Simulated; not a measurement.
# A single-point run on Ga6B3Sb

The system is Ga6B3Sb, a known structure type filled with other elements, at an estimated volume. Wanted, at the geometry given: whether it is a metal or has a gap, how the charge is shared and how far the cell is from equilibrium.

All numbers below are computed with an electronic-structure code (DFT, r2SCAN, no spin polarisation, plane waves, PAW).

### Step 1. The system as given

It takes space group C2 (No. 5, monoclinic). The conventional cell has a = 8.224 Å, b = 5.771 Å, c = 7.522 Å, α = 90.00°, β = 105.62°, γ = 90.00°. B (site symmetry 2) is surrounded by 4 Ga at 1.66 to 1.72 Å. B (site symmetry 1) is surrounded by 3 Ga at 1.55 to 1.63 Å. Around Sb (site symmetry 2) lie 4 Ga at 2.41 to 2.76 Å. Around Ga (site symmetry 1) lie 2 B at 1.55 to 1.66 Å. Ga (site symmetry 1) has 1 B at 1.58 Å as nearest neighbours. Ga (site symmetry 1) has 2 B at 1.63 to 1.72 Å as nearest neighbours.

Its coordinates follow in the input file.

Its first density is an earlier solution for the same cell, read from a checkpoint.

### Step 2. The calculation

input.yaml reads:

```yaml
crystal:
  lattice:
    - [4.112186, 2.885349, 0.0]
    - [4.112186, -2.885349, 0.0]
    - [2.025258, 0.0, -7.243886]
  atoms:
    - { symbol: B, position: [0.709, 0.291, 0.5] }
    - { symbol: B, position: [0.308, 0.196, 0.306] }
    - { symbol: B, position: [0.804, 0.692, 0.694] }
    - { symbol: Sb, position: [0.0, 0.0, 0.0] }
    - { symbol: Ga, position: [0.395, 0.313, 0.451] }
    - { symbol: Ga, position: [0.687, 0.605, 0.549] }
    - { symbol: Ga, position: [0.498, 0.086, 0.124] }
    - { symbol: Ga, position: [0.914, 0.502, 0.876] }
    - { symbol: Ga, position: [0.793, 0.023, 0.684] }
    - { symbol: Ga, position: [0.977, 0.207, 0.316] }
  symmetry: { tolerance: 0.0003 }
kpoints:
  mp_grid: { grid: [6, 6, 4], shift: [0, 0, 0] }
  band_path:
    path:
      - [0.0, 0.0, 0.0]
      - [0.3827018, -0.3827018, 0.0]
      - [-0.3827018, -0.6172982, 0.0]
      - [-0.5, -0.5, 0.0]
      - [0.0, 0.0, 0.0]
      - [-0.5, -0.5, -0.5]
      - [-0.34363291, -0.65636709, -0.5]
      - [0.34363291, -0.34363291, -0.5]
      - [0.0, 0.0, -0.5]
      - [0.0, 0.0, 0.0]
      - [0.0, -0.5, -0.5]
    npoints: 6
magnetization:
  spin_polarized: false
scf:
  occupations: { method: fermi_dirac }
  lower_state_search: "off"
  max_iter: 200
hamiltonian:
  pseudopotentials: { kind: paw }
  xc: r2scan
basis:
  ecutwfc: 500
  fft_grid_basis: typed
output:
  forces: true
  stress: true
  eigenvalues: true
  populations: true
  elf: true
  write_potential: true
  volumetric_format: npy
  dos:
    e_range: [-12, 8]
    de: 0.05
    projected: { site_lists: { B: [B], Ga: [Ga], Sb: [Sb] } }
checkpoint:
  read: saved_state
```

Output:

```text
Warning: RAYON_NUM_THREADS=1 ignored (pool sized by the plan → 1); use --threads N
Engine: dft, aarch64-unknown-linux-gnu
Pseudopotentials: kind: paw
Pseudopotential: B, paw, valence charge 3, recommended cutoff 500 eV (meta_gga), B.paw
Pseudopotential: Sb, paw, valence charge 15, recommended cutoff 500 eV (meta_gga), Sb.paw
Pseudopotential: Ga, paw, valence charge 13, recommended cutoff 500 eV (meta_gga), Ga.paw
Functional definition: r2SCAN
  parameter k0 = 0.174
  parameter k1 = 0.065
  parameter a1 = 4.9479
  exchange = r2scan_x(k0 = k0, k1 = k1, a1 = a1)
  correlation = r2scan_c
Crystal: 10 atoms, lattice volume = 171.899 Å³
Basis set: ecut = 500 eV, 4375 PW (Γ), exchange–correlation on 160×160×240 points (64 copies of the dense FFT grid, shifted against one another)
Bands: 62, of which v1, the nominal top of the filled ones, is band 51 counted from 1 (50 counted from 0)
Symmetry: 2 space group operations
Space group: C2 (ITA 5), of the structure as read, at distance tolerance 1.7e-3 Å
k-points: 47 of 144 (time reversal used)
Non-local potential: B, projectors of the file, l = 0: 2, l = 1: 2, l = 2: 1
Non-local potential: Sb, projectors of the file, l = 0: 2, l = 1: 2, l = 2: 2, l = 3: 2
Non-local potential: Ga, projectors of the file, l = 0: 2, l = 1: 2, l = 2: 3, l = 3: 1
PAW form: soft (Blöchl's): semilocal exchange-correlation on the pseudo side does not see the compensation charge
PAW frozen core: B, regenerated for the run's functional (the file was generated under x = pbe(κ = 0.804, μ = 0.2195149727645171), c = pbe(β = 0.06672455060314922))
PAW frozen core: Sb, regenerated for the run's functional (the file was generated under x = pbe(κ = 0.804, μ = 0.2195149727645171), c = pbe(β = 0.06672455060314922))
PAW frozen core: Ga, regenerated for the run's functional (the file was generated under x = pbe(κ = 0.804, μ = 0.2195149727645171), c = pbe(β = 0.06672455060314922))
PAW one-centre angular grid: B, 302 points (default); XC on 160 Gauss nodes
PAW one-centre angular grid: Sb, 590 points (default); XC on 160 Gauss nodes
PAW one-centre angular grid: Ga, 590 points (default); XC on 160 Gauss nodes
Initial density: read from a saved state, or passed on in memory by an earlier SCF of this step, an earlier step, the calling program or the single point that the run made first
Initial wavefunctions: pseudopotential atomic-orbital guess
Functional: x = r2scan, c = r2scan; τ floored in thin density (d = 2e-4 eV/Å³)
iter 1 solved again at ethr=1.54e-6 eV; its pass at ethr=3.10e-3 eV (dr2=1.57e-3 eV) is discarded
SCF iter   1: F=-29685.593412 eV  HF=-29685.585815 eV  |F-HF|=7.60e-3  |Δ(HF+E_count)|=         —  Δρ=1.35e-3  dr2=1.42e-3  dr2_τ=5.52e-4  ethr=1.54e-6  ⟨swp⟩=3.1  Hψ=19918  notcnv=0
preconditioner: auto → LDOS  [metal: Δε(μ)=0.048 eV  Ē_g=15.773 eV  σ=0.100 eV  W_gap=0.12  n_scr=38 (ndim 8)  ℏωp=27.2 eV  f_vac=0.069  D(μ)=2.22/eV (n_scr^D=10)  β→1.0]
SCF iter   2: F=-29685.593828 eV  HF=-29685.594067 eV  |F-HF|=2.39e-4  |Δ(HF+E_count)|=   8.25e-3  Δρ=3.84e-4  dr2=3.11e-4  dr2_τ=5.82e-6  ethr=1.39e-6  ⟨swp⟩=2.0  Hψ=5488  notcnv=0
SCF iter   3: F=-29685.593947 eV  HF=-29685.594020 eV  |F-HF|=7.34e-5  |Δ(HF+E_count)|=   4.65e-5  Δρ=1.69e-4  dr2=6.13e-5  dr2_τ=1.08e-6  ethr=3.05e-7  ⟨swp⟩=2.4  Hψ=5300  notcnv=0
SCF iter   4: F=-29685.594052 eV  HF=-29685.594056 eV  |F-HF|=4.14e-6  |Δ(HF+E_count)|=   3.61e-5  Δρ=4.90e-5  dr2=8.70e-6  dr2_τ=7.47e-8  ethr=6.01e-8  ⟨swp⟩=2.0  Hψ=5084  notcnv=0
SCF iter   5: F=-29685.594056 eV  HF=-29685.594056 eV  |F-HF|=4.32e-8  |Δ(HF+E_count)|=   4.17e-7  Δρ=1.63e-5  dr2=4.49e-7  dr2_τ=1.03e-8  ethr=8.53e-9  ⟨swp⟩=2.0  Hψ=5119  notcnv=0
SCF iter   6: F=-29685.594056 eV  HF=-29685.594056 eV  |F-HF|=2.76e-8  |Δ(HF+E_count)|=   2.74e-7  Δρ=4.80e-6  dr2=5.36e-8  dr2_τ=1.71e-9  ethr=9.80e-11  ⟨swp⟩=14.0  Hψ=25815  notcnv=0
SCF 1 converged in 6 iterations: F = -29685.594056 eV  dr2 = 5.36e-8
  Residual-converged pass: ⟨swp⟩=1.0  Hψ=3102  notcnv=0  max |occ|·‖R‖ = 7.1e-9 eV (tolerance 1.0e-8 eV)  dr2=5.36e-8  dr2_τ=1.71e-9  dr2_onsite=1.52e-9  max |Δocc| = 4.1e-11
NSCF: frozen V_eff on 61 k-points
SCF converged after 6 iterations
Free energy (F): -29685.594056 eV
Harris-Foulkes:  -29685.594056 eV  (|F-HF|=2.76e-8)
Internal energy: -29685.517897 eV  (E = F + TS)
E sigma→0 (E₀):  -29685.555977 eV
Entropy (-TS):   -0.076159 eV (-7.616 meV/atom)
Fermi energy:    8.459084 eV
--- Per-component energies (eV) ---
  E_band       = -546.356427
  E_kinetic    = 1105.449986
  E_local      = -15012.962159  (includes V_loc(G=0)·N_el)
  E_nonlocal   = 2940.573913
  E_hartree    = 6993.433232
  E_xc         = -627.017987
  E_vxc        = -627.955376  (∫ρ·V_xc dr)
  E_paw        = -16815.678261  (= ΣΔE_a)
  E_vpaw       = -2973.147143  (= ΣTr[D̂ρ^β])
  E_aug_tail   = -0.000257  (compensation charges beyond the density's cutoff)
  E_vtau       = 34.816420  (kinetic-family band-sum trace: ∫τ·v_τ [+ j·A + Jᵃ·Aᵃ] dr)
  E_ewald      = -8265.848656
  E_core_change = -3.467708  (= ΣΔE_core)
  E_smearing   = -0.076159  (= −TS)
  E_closure    = -0.000000  (closes the sum)
  Σ components = -29685.594056   (vs F -29685.594056, Δ=0.00e0)
--- Forces (eV/Å), atoms counted from 1 ---
  atom   1  B      0.00000000     0.60681321    -0.00000000
  atom   2  B     -2.98982752    -0.21281010     0.39514807
  atom   3  B      2.98982752    -0.21281010    -0.39514807
  atom   4  Sb     0.00000000     3.12134695    -0.00000000
  atom   5  Ga     3.57521459    -4.90341985    -6.84757791
  atom   6  Ga    -3.57521459    -4.90341985     6.84757791
  atom   7  Ga    -0.72290124     5.37375136     8.81039844
  atom   8  Ga     0.72290124     5.37375136    -8.81039844
  atom   9  Ga     5.76419159    -2.12173044    -3.58000132
  atom  10  Ga    -5.76419159    -2.12173044     3.58000132
  max |Σ_I F_I| component: 2.58e-4 eV/Å
--- Stress (GPa, compression-positive) ---
       73.599766      -0.000000     -19.519658
       -0.000000      49.377829       0.000000
      -19.519656       0.000000      62.243521
  P = ⅓ Tr σ = 61.7404 GPa (617.404 kbar)
--- Band table (eV; the first three rows and the last of 47) ---
  k-point 0: bands = ["-21.2488", "-21.2175", "-21.1929", "-21.1429", "-21.1217", "-8.2401", "-7.9917", "-7.9253", "-7.8534", "-7.8492", "-7.7022", "-7.5192", "-7.4091", "-7.3975", "-7.3795", "-7.3710", "-7.2742", "-7.2462", "-7.2303", "-7.2110", "-7.1850", "-7.1673", "-7.1584", "-7.1530", "-7.1192", "-7.0621", "-7.0348", "-7.0123", "-6.9814", "-6.9614", "-6.9507", "-6.9226", "-6.9173", "-6.9062", "-6.8351", "-4.2104", "-2.4455", "-1.7022", "0.8668", "2.0475", "2.2823", "2.8600", "3.7329", "4.1797", "4.3380", "4.7479", "6.3915", "6.5528", "7.2160", "7.2919", "8.2077", "8.3878", "9.1043", "10.4526", "10.6307", "10.9831", "11.8555", "12.2188", "12.7839", "13.1783", "13.8073", "14.5904"]
  k-point 1: bands = ["-21.2488", "-21.2175", "-21.1929", "-21.1429", "-21.1217", "-8.2337", "-7.9962", "-7.9201", "-7.8619", "-7.8447", "-7.7029", "-7.5109", "-7.4385", "-7.3970", "-7.3796", "-7.3535", "-7.2770", "-7.2508", "-7.2264", "-7.2071", "-7.1877", "-7.1711", "-7.1591", "-7.1549", "-7.1199", "-7.0569", "-7.0346", "-7.0072", "-6.9838", "-6.9621", "-6.9482", "-6.9202", "-6.9168", "-6.9053", "-6.8359", "-4.0795", "-3.0324", "-1.0059", "0.5926", "2.0673", "2.2429", "3.0695", "3.6608", "4.0869", "4.4357", "5.0341", "6.3527", "6.4310", "6.7759", "7.0194", "8.0048", "8.6341", "8.8889", "10.5552", "10.8483", "11.4519", "11.9828", "12.3792", "12.7545", "13.0464", "14.1141", "14.4252"]
  k-point 2: bands = ["-21.2488", "-21.2175", "-21.1929", "-21.1429", "-21.1217", "-8.2271", "-7.9996", "-7.9177", "-7.8640", "-7.8453", "-7.7033", "-7.4951", "-7.4671", "-7.3985", "-7.3790", "-7.3429", "-7.2799", "-7.2554", "-7.2189", "-7.2063", "-7.1901", "-7.1742", "-7.1660", "-7.1510", "-7.1207", "-7.0529", "-7.0340", "-7.0012", "-6.9871", "-6.9622", "-6.9464", "-6.9187", "-6.9162", "-6.9036", "-6.8368", "-3.7479", "-3.6062", "-0.1731", "-0.0234", "2.1237", "2.1688", "3.3964", "3.4908", "4.1411", "4.3944", "5.2681", "6.2103", "6.3827", "6.5940", "7.0541", "7.1694", "8.8009", "9.0911", "10.6835", "11.1773", "11.3728", "12.1635", "12.2909", "12.7740", "13.6383", "13.7310", "14.4823"]
  k-point 46: bands = ["-21.2472", "-21.2188", "-21.1928", "-21.1434", "-21.1215", "-8.2001", "-8.0419", "-8.0185", "-7.7584", "-7.6534", "-7.6417", "-7.5887", "-7.5149", "-7.4250", "-7.4119", "-7.3738", "-7.3705", "-7.2178", "-7.2053", "-7.1820", "-7.1812", "-7.1591", "-7.1591", "-7.1292", "-7.0824", "-7.0390", "-6.9999", "-6.9924", "-6.9708", "-6.9624", "-6.9400", "-6.9383", "-6.9377", "-6.9058", "-6.8243", "-2.7486", "-2.5462", "-2.0049", "-1.6183", "1.3252", "1.6750", "2.2763", "3.0174", "4.3823", "4.8714", "5.8391", "6.6139", "6.9174", "7.2507", "7.9531", "8.0313", "10.1436", "10.4614", "10.5084", "11.4827", "11.6028", "12.0571", "12.8194", "12.9509", "14.1802", "14.4609", "15.2996"]
--- Löwdin populations: 10 sites ---
  site symbol       q [e]
     0      B      4.1931
     1      B      4.1297
     2      B      4.1297
     3     Sb     14.7096
     4     Ga     12.2262
     5     Ga     12.2262
     6     Ga     12.6868
     7     Ga     12.6868
     8     Ga     12.3620
     9     Ga     12.3620
  spilling = 0.002824 (of n_electrons = 102.000000)
```

It took 3.4 min on 1 thread of an Arm CPU, shared host; peak memory 1.1 GiB.

### Step 3. How far from equilibrium

Sizes of the largest forces and where they point against the nearest neighbour:

| atom | force (eV/Å) | nearest | distance (Å) | direction |
| --- | --- | --- | --- | --- |
| Ga7 | 10.345 | B2 | 1.58 | away from it |
| Ga8 | 10.345 | B3 | 1.58 | away from it |
| Ga5 | 9.150 | B2 | 1.55 | away from it |
| Ga6 | 9.150 | B3 | 1.55 | away from it |
| Ga10 | 7.109 | B2 | 1.63 | away from it |
| Ga9 | 7.109 | B3 | 1.63 | away from it |
| Sb4 | 3.121 | Ga7 | 2.41 | (others are as near) |
| B2 | 3.023 | Ga5 | 1.55 | away from it |

Principal stresses (compression positive): 47.59, 49.38, 88.25 GPa; their mean, the pressure, is 61.74 GPa.

### Step 4. Bands along the path

From bands.tsv, levels at the corners of the path, in eV from the Fermi level:

| point | band 50 | band 51 | band 52 | band 53 | band 54 | band 55 |
| --- | --- | --- | --- | --- | --- | --- |
| Γ | -1.17 | -0.25 | -0.07 | 0.65 | 1.99 | 2.17 |
| C | -1.04 | -0.14 | 0.28 | 1.87 | 2.83 | 3.13 |
| C2 | -1.04 | -0.14 | 0.28 | 1.87 | 2.83 | 3.13 |
| Y2 | -0.53 | -0.29 | -0.25 | 2.23 | 2.63 | 2.68 |
| Γ | -1.17 | -0.25 | -0.07 | 0.65 | 1.99 | 2.17 |
| M2 | -0.51 | -0.43 | 1.69 | 2.00 | 2.05 | 3.02 |
| D | -0.52 | -0.27 | 1.64 | 1.70 | 2.23 | 2.44 |
| D2 | -0.52 | -0.27 | 1.64 | 1.70 | 2.23 | 2.44 |
| A | -1.41 | -1.29 | 0.34 | 0.63 | 2.22 | 2.72 |
| Γ | -1.17 | -0.25 | -0.07 | 0.65 | 1.99 | 2.17 |
| L2 | -0.66 | -0.16 | 0.01 | 2.17 | 2.86 | 2.98 |

The same bands between the corners:

```
distance (1/Å)  band 52  band 53
          0.00    -0.07     0.65
          0.28     0.40     0.94
          0.56     1.15     1.87
          0.83     0.28     1.87
          1.16     0.72     1.63
          1.49     0.72     1.63
          1.81     0.28     1.87
          1.90    -0.01     2.02
          1.99    -0.19     2.16
          2.07    -0.25     2.23
          2.33     0.52     1.68
          2.60     0.56     1.11
          2.86    -0.07     0.65
          3.13     0.58     1.22
          3.39     1.63     1.96
          3.66     1.69     2.00
          3.77     1.66     1.95
          3.89     1.64     1.85
          4.00     1.64     1.70
          4.30     0.03     2.03
          4.59     0.03     2.03
          4.89     1.64     1.70
          5.14     1.03     1.16
          5.39     0.48     0.55
          5.64     0.34     0.63
          5.78     0.23     0.53
          5.93     0.11     0.44
          6.07    -0.07     0.65
          6.32     0.31     0.96
          6.57     0.07     2.13
          6.81     0.01     2.17
```

### Step 5. Total and projected density of states

States per cell by energy window, from dos.tsv and pdos.tsv (tetrahedra; eV from the Fermi level):

| from | to | total | B p | Ga s | Ga p | Sb p |
| --- | --- | --- | --- | --- | --- | --- |
| -8.0 | -7.0 | 1.17 | 0.40 | 0.34 | 0.23 | 0.12 |
| -7.0 | -6.0 | 3.54 | 1.42 | 1.09 | 0.54 | 0.24 |
| -6.0 | -5.0 | 1.55 | 0.55 | 0.40 | 0.31 | 0.12 |
| -5.0 | -4.0 | 3.30 | 0.89 | 0.37 | 1.16 | 0.50 |
| -4.0 | -3.0 | 2.88 | 0.79 | 0.23 | 0.97 | 0.62 |
| -3.0 | -2.0 | 3.40 | 1.31 | 0.26 | 1.24 | 0.36 |
| -2.0 | -1.0 | 4.58 | 1.88 | 0.28 | 1.47 | 0.68 |
| -1.0 | 0.0 | 3.58 | 1.59 | 0.22 | 1.11 | 0.45 |
| 0.0 | 1.0 | 1.94 | 0.39 | 0.23 | 0.97 | 0.21 |
| 1.0 | 2.0 | 2.16 | 0.21 | 0.21 | 1.40 | 0.19 |
| 2.0 | 3.0 | 3.55 | 0.32 | 0.40 | 2.31 | 0.20 |
| 3.0 | 4.0 | 4.44 | 0.52 | 0.47 | 2.73 | 0.21 |
| 4.0 | 5.0 | 4.37 | 0.53 | 0.37 | 2.71 | 0.20 |

### Step 6. Atomic charges

Gathered by element (positive charge: electrons given up):

| element | atoms | Löwdin charge (e) |
| --- | --- | --- |
| B | 3 | -1.19 to -1.13 |
| Sb | 1 | +0.29 |
| Ga | 6 | +0.31 to +0.77 |

Löwdin charges rest on a small set of atomic orbitals that misses 0.3 % of the electrons, so they need not add up to the cell's charge and can differ from Bader's even in sign.

### Step 7. Real-space fields

Maps in the plane spanned by a and b at height 0.694 along c (axes of the input's cell), one cell: a runs left to right (15 points from zero), b bottom to top (15 points), 70° apart. These are the smooth PAW fields, not the true ones near the nuclei.

Valence density. Ten steps from '0' (0.02 e/Å³) to '9' (44.00 e/Å³), finer at the low end (step k begins (100^(k/10) - 1)/99 of the way up):
```
100000000013652
000000000112221
100000000112221
100000000122121
100000000122112
100000000112222
100000000011221
000000000001111
000000000000000
000000000000000
000000000000000
000000000111100
000000000124320
000000000138841
000000000127972
```

ELF. Ten even steps from '0' (0.00) to '9' (0.75):
```
331000025653113
431000146898754
752000268887998
863000368971049
875100256894006
986200134689658
986300023458999
875200012235789
553100112222235
121101223443211
000001234565421
100000134444443
310000123321133
321000013320013
321000013320302
```

Atoms within 0.2 Å of the plane, in fractions of a and b: B at (0.80, 0.69), Ga at (0.79, 0.02).

Along short contacts, where the density is least:

| contact | length (Å) | minimum at (fraction) | density (e/Å³) | ELF |
| --- | --- | --- | --- | --- |
| B2–Ga5 | 1.547 | no inner minimum | – | – |
| Sb4–Ga7 | 2.412 | 0.53 | 0.539 | 0.57 |

```
fraction  B2–Ga5  Sb4–Ga7
     0.2   0.934     6.09
     0.3    1.25     1.63
     0.4    1.36    0.721
     0.5    1.44    0.549
     0.6    2.13    0.586
     0.7     5.9     1.04
     0.8    18.3     4.99
```

(Smooth valence density in e/Å³ at fractions of each contact.)

### Step 8. What came out

```
                                                 quantity                value
                                            largest force    10.345 eV/Å on Ga
                                                 pressure             61.7 GPa
           formation energy (elements from separate runs)         2.48 eV/atom
                                                character                metal
density of states, mean within 0.25 eV of the Fermi level  1.8 per eV per cell
```

In words: 0.65 at the Fermi level itself, on this mesh. Forces reach 10.3 eV/Å, so the geometry is far from rest and the levels are not those of the relaxed cell. Ga feels the largest force, 10.35 eV/Å, so the positions are not relaxed. The geometry is far from any minimum; its shortest contact is 1.55 Å. Set against separate runs on the elements (alpha-rhombohedral (B12), Sb A7 rhombohedral, alpha-Ga (Cmce)), it forms at 2.48 eV per atom, so at this geometry it is not bound against them. At 61.7 GPa the cell is compressed and would expand, and unequal principal stresses would change its shape.

Keep in mind: atoms or cell far from equilibrium.
